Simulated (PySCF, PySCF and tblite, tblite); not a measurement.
# C₅H₆F₃NO: conformers and averaged spectra, part 3 of 4

PySCF and tblite. Atoms count from 0.

## 8. Single-point energy, conformer 2: B3LYP/def2-SVP in tetrahydrofuran

Job settings and geometry (Å):

```
{"job": {"xc": "B3LYP", "basis": "def2-SVP", "solvent": "tetrahydrofuran", "kind": "sp"}, "charge": 0, "multiplicity": 1}
C      0.462100     0.982904     0.829143
C      0.187477     0.050665    -0.069122
O      1.138374    -0.802111    -0.658580
C      2.407878    -0.725238    -0.311186
F      3.093336    -1.638493    -0.990023
F      2.639350    -0.959494     0.992203
F      2.982503     0.461323    -0.571106
C     -1.147172    -0.264621    -0.632357
C     -2.351427    -0.276329     0.242354
N     -2.171377     0.745629    -0.753484
H      1.446990     1.188459     1.203275
H     -0.328643     1.588075     1.234093
H     -1.101165    -0.965699    -1.457080
H     -3.137118    -0.987016     0.026383
H     -2.227278    -0.042916     1.293077
H     -1.901428     1.653806    -0.389002
```

Output:

```text
coarse grid: 14560 points
cycle   1  E = -622.8023825837  dE =  1.843e+00  |g| = 1.103e+00  |ddm| = 4.403e+00
cycle   2  E = -622.5816913742  dE =  2.207e-01  |g| = 1.613e+00  |ddm| = 1.869e+00
cycle   3  E = -623.0195828375  dE = -4.379e-01  |g| = 8.349e-02  |ddm| = 1.121e+00
cycle   4  E = -623.0203869494  dE = -8.041e-04  |g| = 6.093e-02  |ddm| = 1.308e-01
cycle   5  E = -623.0211298358  dE = -7.429e-04  |g| = 1.343e-02  |ddm| = 5.948e-02
cycle   6  E = -623.0211669339  dE = -3.710e-05  |g| = 4.315e-03  |ddm| = 1.485e-02
cycle   7  E = -623.0211714927  dE = -4.559e-06  |g| = 6.633e-04  |ddm| = 4.421e-03
final grid: 145288 points
cycle   8  E = -623.1185555999  dE = -5.777e-05  |g| = 6.788e-03  |ddm| = 3.755e-02
cycle   9  E = -623.1185509649  dE =  4.635e-06  |g| = 8.565e-03  |ddm| = 1.214e-02
cycle  10  E = -623.1185648157  dE = -1.385e-05  |g| = 7.233e-04  |ddm| = 6.660e-03
cycle  11  E = -623.1185649161  dE = -1.004e-07  |g| = 2.458e-04  |ddm| = 8.365e-04
cycle  12  E = -623.1185649280  dE = -1.184e-08  |g| = 9.690e-05  |ddm| = 2.946e-04
cycle  13  E = -623.1185649300  dE = -2.091e-09  |g| = 2.272e-05  |ddm| = 9.964e-05
cycle  14  E = -623.1185649302  dE = -1.151e-10  |g| = 4.735e-06  |ddm| = 2.405e-05
converged SCF energy = -623.1185649302
```

It took 8.4 s on 1 thread of Intel Xeon 6975P-C, shared host; peak memory 0.88 GiB.

Key values: HOMO -6.57 eV, LUMO -0.23 eV; dipole 2.70 D.

## 9. Shieldings, conformer 3: WP04/pcSseg-1 in tetrahydrofuran

Job settings and geometry (Å):

```
{"job": {"xc": "WP04", "basis": "pcSseg-1", "solvent": "tetrahydrofuran", "kind": "nmr", "pop": false}, "charge": 0, "multiplicity": 1}
C      0.463171     1.259133     0.506374
C      0.222091     0.173006    -0.204086
O      1.190861    -0.715399    -0.716119
C      2.468397    -0.502963    -0.474456
F      2.941023     0.656895    -0.960811
F      3.178927    -1.471900    -1.045053
F      2.792532    -0.505570     0.830001
C     -1.127047    -0.311955    -0.581996
C     -2.163565    -0.540575     0.461797
N     -2.222763     0.610788    -0.399229
H      1.442631     1.600945     0.783386
H     -0.378302     1.851300     0.814285
H     -1.111035    -0.981027    -1.437386
H     -2.861878    -1.358953     0.329579
H     -1.911268    -0.320486     1.489762
H     -2.931375     0.565706    -1.123865
```

Output:

```text
coarse grid: 14560 points
cycle   1  E = -635.4150491833  dE =  1.851e+00  |g| = 1.535e+00  |ddm| = 3.723e+00
cycle   2  E = -634.9206863821  dE =  4.944e-01  |g| = 2.362e+00  |ddm| = 1.903e+00
cycle   3  E = -635.7794087372  dE = -8.587e-01  |g| = 1.573e-01  |ddm| = 1.202e+00
cycle   4  E = -635.7835267659  dE = -4.118e-03  |g| = 8.364e-02  |ddm| = 1.766e-01
cycle   5  E = -635.7847811357  dE = -1.254e-03  |g| = 3.526e-02  |ddm| = 7.831e-02
cycle   6  E = -635.7850256329  dE = -2.445e-04  |g| = 7.083e-03  |ddm| = 2.534e-02
cycle   7  E = -635.7850367899  dE = -1.116e-05  |g| = 2.153e-03  |ddm| = 5.998e-03
cycle   8  E = -635.7850376408  dE = -8.509e-07  |g| = 4.937e-04  |ddm| = 1.496e-03
final grid: 145288 points
cycle   9  E = -635.9061771301  dE = -9.352e-05  |g| = 1.118e-02  |ddm| = 4.231e-02
cycle  10  E = -635.9061532544  dE =  2.388e-05  |g| = 1.614e-02  |ddm| = 1.748e-02
cycle  11  E = -635.9062013911  dE = -4.814e-05  |g| = 1.594e-03  |ddm| = 1.026e-02
cycle  12  E = -635.9062018477  dE = -4.566e-07  |g| = 4.152e-04  |ddm| = 1.221e-03
cycle  13  E = -635.9062018709  dE = -2.316e-08  |g| = 1.889e-04  |ddm| = 3.548e-04
cycle  14  E = -635.9062018783  dE = -7.471e-09  |g| = 5.210e-05  |ddm| = 1.552e-04
cycle  15  E = -635.9062018789  dE = -6.207e-10  |g| = 1.731e-05  |ddm| = 4.532e-05
converged SCF energy = -635.9062018789

GIAO shielding tensors (ppm)
atom      isotropic    diamagn.    paramagn.     s11        s22        s33       span
  0 C       78.272     259.686    -181.414    -20.509     88.747    166.577    187.085
  1 C        7.601     256.305    -248.705    -96.429     51.826     67.405    163.834
  2 O      148.892     404.717    -255.825    108.260    164.497    173.920     65.660
  3 C       40.735     238.834    -198.099     34.727     36.082     51.395     16.669
  4 F      241.505     474.740    -233.235    154.367    208.847    361.301    206.934
  5 F      239.937     470.024    -230.086    168.320    186.508    364.984    196.664
  6 F      241.538     476.464    -234.925    154.782    208.676    361.157    206.375
  7 C      143.372     247.886    -104.514     99.560    131.639    198.917     99.357
  8 C      139.400     253.233    -113.832    106.718    132.573    178.911     72.193
  9 N      217.127     322.798    -105.671    138.617    233.056    279.708    141.091
 10 H       27.086      31.995      -4.909     24.145     25.784     31.329      7.184
 11 H       26.903      32.745      -5.842     23.691     25.445     31.574      7.883
 12 H       29.334      31.614      -2.281     22.439     29.190     36.372     13.933
 13 H       29.570      29.420       0.150     24.856     25.982     37.871     13.015
 14 H       30.474      31.741      -1.267     25.531     28.762     37.128     11.597
 15 H       30.587      29.923       0.664     23.663     24.611     43.486     19.823
```

Wall time 22 s (1 thread of Intel Xeon 6975P-C, shared host); peak memory 1.1 GiB.

This run: HOMO -8.43 eV, LUMO -2.19 eV; dipole 3.75 D.

## 10. Single-point energy, conformer 3: B3LYP/def2-SVP in tetrahydrofuran

The job, as its differences from that of step 9:

```diff
@@ -1,2 +1,2 @@
-{"job": {"xc": "WP04", "basis": "pcSseg-1", "solvent": "tetrahydrofuran", "kind": "nmr", "pop": false}, "charge": 0, "multiplicity": 1}
+{"job": {"xc": "B3LYP", "basis": "def2-SVP", "solvent": "tetrahydrofuran", "kind": "sp"}, "charge": 0, "multiplicity": 1}
 C      0.463171     1.259133     0.506374
```

Output:

```text
coarse grid: 14560 points
cycle   1  E = -622.8072049733  dE =  1.833e+00  |g| = 1.102e+00  |ddm| = 4.407e+00
cycle   2  E = -622.5864030904  dE =  2.208e-01  |g| = 1.612e+00  |ddm| = 1.892e+00
cycle   3  E = -623.0243428993  dE = -4.379e-01  |g| = 8.556e-02  |ddm| = 1.140e+00
cycle   4  E = -623.0251913495  dE = -8.485e-04  |g| = 6.168e-02  |ddm| = 1.354e-01
cycle   5  E = -623.0259489311  dE = -7.576e-04  |g| = 1.360e-02  |ddm| = 6.219e-02
cycle   6  E = -623.0259875320  dE = -3.860e-05  |g| = 4.217e-03  |ddm| = 1.523e-02
cycle   7  E = -623.0259918657  dE = -4.334e-06  |g| = 6.677e-04  |ddm| = 4.285e-03
final grid: 145288 points
cycle   8  E = -623.1215880064  dE = -5.281e-05  |g| = 6.610e-03  |ddm| = 3.599e-02
cycle   9  E = -623.1215828819  dE =  5.125e-06  |g| = 8.502e-03  |ddm| = 1.286e-02
cycle  10  E = -623.1215969154  dE = -1.403e-05  |g| = 7.812e-04  |ddm| = 7.126e-03
cycle  11  E = -623.1215970316  dE = -1.162e-07  |g| = 2.475e-04  |ddm| = 8.935e-04
cycle  12  E = -623.1215970428  dE = -1.123e-08  |g| = 9.372e-05  |ddm| = 2.910e-04
cycle  13  E = -623.1215970447  dE = -1.906e-09  |g| = 2.230e-05  |ddm| = 9.517e-05
cycle  14  E = -623.1215970449  dE = -1.125e-10  |g| = 4.933e-06  |ddm| = 2.353e-05
converged SCF energy = -623.1215970449
```

Run time: 8.5 s. Hardware: 1 thread of Intel Xeon 6975P-C, shared host; peak memory 0.89 GiB.

Key values: HOMO -6.92 eV, LUMO -0.01 eV; dipole 3.56 D.

## 11. Shieldings, conformer 4: WP04/pcSseg-1 in tetrahydrofuran

Job settings and geometry (Å):

```
{"job": {"xc": "WP04", "basis": "pcSseg-1", "solvent": "tetrahydrofuran", "kind": "nmr", "pop": false}, "charge": 0, "multiplicity": 1}
C     -0.343404    -2.015467    -0.036729
C     -0.050316    -0.864980     0.539844
O      1.082394    -0.800934     1.393893
C      1.910339     0.210342     1.248799
F      3.054230    -0.059973     1.868931
F      1.469679     1.374155     1.772710
F      2.211920     0.496245    -0.029814
C     -0.831052     0.387533     0.400295
C     -0.817500     1.135286    -0.887904
N     -1.952447     0.334917    -0.508730
H      0.272672    -2.884882     0.096001
H     -1.231693    -2.085395    -0.635519
H     -0.912539     0.968068     1.317082
H     -0.873749     2.217188    -0.858764
H     -0.235569     0.732185    -1.705296
H     -2.760564     0.864656    -0.199696
```

Output:

```text
coarse grid: 14560 points
cycle   1  E = -635.4066355237  dE =  1.842e+00  |g| = 1.548e+00  |ddm| = 3.729e+00
cycle   2  E = -634.8640830846  dE =  5.426e-01  |g| = 2.423e+00  |ddm| = 1.946e+00
cycle   3  E = -635.7741729510  dE = -9.101e-01  |g| = 1.886e-01  |ddm| = 1.266e+00
cycle   4  E = -635.7795941375  dE = -5.421e-03  |g| = 1.127e-01  |ddm| = 2.309e-01
cycle   5  E = -635.7823015130  dE = -2.707e-03  |g| = 3.747e-02  |ddm| = 1.037e-01
cycle   6  E = -635.7826058951  dE = -3.044e-04  |g| = 6.707e-03  |ddm| = 2.663e-02
cycle   7  E = -635.7826154850  dE = -9.590e-06  |g| = 1.927e-03  |ddm| = 5.635e-03
final grid: 145288 points
cycle   8  E = -635.9055217449  dE = -9.503e-05  |g| = 1.175e-02  |ddm| = 3.812e-02
cycle   9  E = -635.9054992803  dE =  2.246e-05  |g| = 1.642e-02  |ddm| = 1.786e-02
cycle  10  E = -635.9055480105  dE = -4.873e-05  |g| = 1.591e-03  |ddm| = 1.038e-02
cycle  11  E = -635.9055484782  dE = -4.677e-07  |g| = 4.331e-04  |ddm| = 1.274e-03
cycle  12  E = -635.9055485051  dE = -2.691e-08  |g| = 2.043e-04  |ddm| = 3.879e-04
cycle  13  E = -635.9055485138  dE = -8.702e-09  |g| = 4.473e-05  |ddm| = 1.594e-04
cycle  14  E = -635.9055485142  dE = -4.188e-10  |g| = 1.692e-05  |ddm| = 3.999e-05
converged SCF energy = -635.9055485142

GIAO shielding tensors (ppm)
atom      isotropic    diamagn.    paramagn.     s11        s22        s33       span
  0 C       67.499     255.936    -188.438    -39.143     81.961    159.678    198.820
  1 C        5.999     258.296    -252.297   -100.125     54.427     63.695    163.819
  2 O      157.567     400.605    -243.038    114.742    152.040    205.919     91.177
  3 C       40.231     239.094    -198.864     30.971     37.015     52.706     21.735
  4 F      242.504     469.111    -226.607    167.621    196.566    363.324    195.704
  5 F      226.574     478.080    -251.506    145.094    179.338    355.290    210.196
  6 F      236.805     479.904    -243.099    150.973    200.140    359.304    208.330
  7 C      143.613     253.679    -110.066     99.825    135.671    195.343     95.518
  8 C      139.434     252.445    -113.012    105.035    136.018    177.249     72.213
  9 N      220.290     324.427    -104.137    147.206    236.326    277.338    130.131
 10 H       26.735      29.965      -3.231     23.556     25.117     31.530      7.974
 11 H       26.407      31.942      -5.535     23.247     24.084     31.889      8.642
 12 H       29.058      32.558      -3.500     22.545     28.913     35.716     13.171
 13 H       29.573      30.905      -1.332     25.401     26.051     37.268     11.867
 14 H       30.405      32.453      -2.047     26.863     27.494     36.860      9.997
 15 H       30.612      30.846      -0.234     23.910     24.396     43.530     19.621
```

Run time: 22 s. Hardware: 1 thread of Intel Xeon 6975P-C, shared host; peak memory 1.1 GiB.

This run: HOMO -8.46 eV, LUMO -2.26 eV; dipole 2.85 D.

## 12. Single-point energy, conformer 4: B3LYP/def2-SVP in tetrahydrofuran

The job, as its differences from that of step 11:

```diff
@@ -1,2 +1,2 @@
-{"job": {"xc": "WP04", "basis": "pcSseg-1", "solvent": "tetrahydrofuran", "kind": "nmr", "pop": false}, "charge": 0, "multiplicity": 1}
+{"job": {"xc": "B3LYP", "basis": "def2-SVP", "solvent": "tetrahydrofuran", "kind": "sp"}, "charge": 0, "multiplicity": 1}
 C     -0.343404    -2.015467    -0.036729
```

Output:

```text
coarse grid: 14560 points
cycle   1  E = -622.8008856323  dE =  1.823e+00  |g| = 1.115e+00  |ddm| = 4.399e+00
cycle   2  E = -622.5452313466  dE =  2.557e-01  |g| = 1.673e+00  |ddm| = 1.982e+00
cycle   3  E = -623.0222069057  dE = -4.770e-01  |g| = 1.023e-01  |ddm| = 1.242e+00
cycle   4  E = -623.0235400104  dE = -1.333e-03  |g| = 7.369e-02  |ddm| = 1.773e-01
cycle   5  E = -623.0247740610  dE = -1.234e-03  |g| = 1.284e-02  |ddm| = 7.682e-02
cycle   6  E = -623.0248098358  dE = -3.577e-05  |g| = 4.098e-03  |ddm| = 1.499e-02
cycle   7  E = -623.0248138729  dE = -4.037e-06  |g| = 5.296e-04  |ddm| = 4.117e-03
final grid: 145288 points
cycle   8  E = -623.1218335933  dE = -5.363e-05  |g| = 6.951e-03  |ddm| = 3.272e-02
cycle   9  E = -623.1218282432  dE =  5.350e-06  |g| = 8.888e-03  |ddm| = 1.364e-02
cycle  10  E = -623.1218432902  dE = -1.505e-05  |g| = 6.673e-04  |ddm| = 7.583e-03
cycle  11  E = -623.1218433756  dE = -8.546e-08  |g| = 1.837e-04  |ddm| = 7.033e-04
cycle  12  E = -623.1218433822  dE = -6.566e-09  |g| = 5.235e-05  |ddm| = 1.959e-04
cycle  13  E = -623.1218433826  dE = -4.404e-10  |g| = 2.117e-05  |ddm| = 5.800e-05
converged SCF energy = -623.1218433826
```

Wall time 8.2 s (1 thread of Intel Xeon 6975P-C, shared host); peak memory 0.88 GiB.

Key values: HOMO -6.94 eV, LUMO -0.08 eV; dipole 2.77 D.

## 13. Shieldings, conformer 5: WP04/pcSseg-1 in tetrahydrofuran

Job settings and geometry (Å):

```
{"job": {"xc": "WP04", "basis": "pcSseg-1", "solvent": "tetrahydrofuran", "kind": "nmr", "pop": false}, "charge": 0, "multiplicity": 1}
C      0.398578     1.481829    -1.327934
C     -0.075377     0.830418    -0.279400
O     -1.475273     0.899675    -0.056315
C     -2.118477    -0.211743     0.234215
F     -1.779994    -1.255873    -0.543536
F     -3.423593    -0.017349     0.079585
F     -1.949792    -0.644090     1.498614
C      0.692839     0.073919     0.737793
C      1.226350    -1.280953     0.418159
N      2.108409    -0.159517     0.611179
H     -0.261479     1.996164    -2.001078
H      1.452914     1.545398    -1.521724
H      0.365157     0.251690     1.757925
H      1.246703    -2.024767     1.202343
H      1.063682    -1.674770    -0.578639
H      2.521754     0.198912    -0.242597
```

Output:

```text
coarse grid: 14560 points
cycle   1  E = -635.4056255308  dE =  1.845e+00  |g| = 1.548e+00  |ddm| = 3.726e+00
cycle   2  E = -634.8636814478  dE =  5.419e-01  |g| = 2.423e+00  |ddm| = 1.928e+00
cycle   3  E = -635.7718425163  dE = -9.082e-01  |g| = 1.909e-01  |ddm| = 1.250e+00
cycle   4  E = -635.7773810952  dE = -5.539e-03  |g| = 1.161e-01  |ddm| = 2.325e-01
cycle   5  E = -635.7802972354  dE = -2.916e-03  |g| = 3.730e-02  |ddm| = 1.041e-01
cycle   6  E = -635.7805980886  dE = -3.009e-04  |g| = 6.533e-03  |ddm| = 2.608e-02
cycle   7  E = -635.7806070510  dE = -8.962e-06  |g| = 1.881e-03  |ddm| = 5.420e-03
final grid: 145288 points
cycle   8  E = -635.9037360283  dE = -9.703e-05  |g| = 1.223e-02  |ddm| = 3.972e-02
cycle   9  E = -635.9037130032  dE =  2.303e-05  |g| = 1.692e-02  |ddm| = 1.815e-02
cycle  10  E = -635.9037641560  dE = -5.115e-05  |g| = 1.655e-03  |ddm| = 1.033e-02
cycle  11  E = -635.9037646629  dE = -5.069e-07  |g| = 4.504e-04  |ddm| = 1.303e-03
cycle  12  E = -635.9037646920  dE = -2.913e-08  |g| = 2.181e-04  |ddm| = 4.114e-04
cycle  13  E = -635.9037647021  dE = -1.008e-08  |g| = 4.295e-05  |ddm| = 1.675e-04
cycle  14  E = -635.9037647025  dE = -3.638e-10  |g| = 1.853e-05  |ddm| = 3.726e-05
converged SCF energy = -635.9037647025

GIAO shielding tensors (ppm)
atom      isotropic    diamagn.    paramagn.     s11        s22        s33       span
  0 C       70.073     256.470    -186.396    -34.262     85.111    159.371    193.633
  1 C        6.845     259.234    -252.389   -100.258     53.509     67.283    167.541
  2 O      153.750     401.852    -248.102    110.767    150.196    200.286     89.519
  3 C       40.371     239.516    -199.145     31.687     37.450     51.975     20.289
  4 F      236.921     479.536    -242.616    151.224    199.624    359.915    208.691
  5 F      242.179     469.836    -227.657    168.105    195.461    362.971    194.867
  6 F      228.849     478.008    -249.158    147.984    183.668    354.896    206.912
  7 C      142.052     251.910    -109.858     98.748    134.955    192.452     93.705
  8 C      139.995     253.319    -113.324    103.143    134.584    182.257     79.114
  9 N      224.300     325.253    -100.953    151.798    249.845    271.258    119.460
 10 H       26.760      30.477      -3.718     23.748     24.936     31.595      7.847
 11 H       27.117      32.835      -5.718     24.291     24.788     32.271      7.981
 12 H       29.380      31.388      -2.008     22.472     28.802     36.865     14.393
 13 H       30.003      30.193      -0.190     25.149     26.304     38.555     13.406
 14 H       29.948      32.853      -2.906     26.860     27.350     35.633      8.773
 15 H       30.764      34.668      -3.903     23.801     26.804     41.688     17.887
```

Wall time 23 s (1 thread of Intel Xeon 6975P-C, shared host); peak memory 1.1 GiB.

Key values: HOMO -8.37 eV, LUMO -2.40 eV; dipole 2.94 D.

## 14. Single-point energy, conformer 5: B3LYP/def2-SVP in tetrahydrofuran

The job, as its differences from that of step 13:

```diff
@@ -1,2 +1,2 @@
-{"job": {"xc": "WP04", "basis": "pcSseg-1", "solvent": "tetrahydrofuran", "kind": "nmr", "pop": false}, "charge": 0, "multiplicity": 1}
+{"job": {"xc": "B3LYP", "basis": "def2-SVP", "solvent": "tetrahydrofuran", "kind": "sp"}, "charge": 0, "multiplicity": 1}
 C      0.398578     1.481829    -1.327934
```

Output:

```text
coarse grid: 14560 points
cycle   1  E = -622.7987491169  dE =  1.828e+00  |g| = 1.116e+00  |ddm| = 4.376e+00
cycle   2  E = -622.5420339107  dE =  2.567e-01  |g| = 1.676e+00  |ddm| = 1.969e+00
cycle   3  E = -623.0196032596  dE = -4.776e-01  |g| = 1.034e-01  |ddm| = 1.227e+00
cycle   4  E = -623.0209575704  dE = -1.354e-03  |g| = 7.559e-02  |ddm| = 1.740e-01
cycle   5  E = -623.0222686443  dE = -1.311e-03  |g| = 1.238e-02  |ddm| = 7.452e-02
cycle   6  E = -623.0223016264  dE = -3.298e-05  |g| = 4.085e-03  |ddm| = 1.427e-02
cycle   7  E = -623.0223056127  dE = -3.986e-06  |g| = 4.970e-04  |ddm| = 4.000e-03
final grid: 145288 points
cycle   8  E = -623.1195485676  dE = -5.266e-05  |g| = 7.194e-03  |ddm| = 3.215e-02
cycle   9  E = -623.1195434400  dE =  5.128e-06  |g| = 9.072e-03  |ddm| = 1.322e-02
cycle  10  E = -623.1195588902  dE = -1.545e-05  |g| = 6.767e-04  |ddm| = 7.238e-03
cycle  11  E = -623.1195589780  dE = -8.779e-08  |g| = 1.830e-04  |ddm| = 6.931e-04
cycle  12  E = -623.1195589845  dE = -6.505e-09  |g| = 5.104e-05  |ddm| = 1.927e-04
cycle  13  E = -623.1195589849  dE = -3.829e-10  |g| = 2.596e-05  |ddm| = 6.287e-05
converged SCF energy = -623.1195589849
```

Wall time 8 s (1 thread of Intel Xeon 6975P-C, shared host); peak memory 0.88 GiB.

This run: HOMO -6.80 eV, LUMO -0.22 eV; dipole 2.63 D.

(Continued in part 4 of 4.)
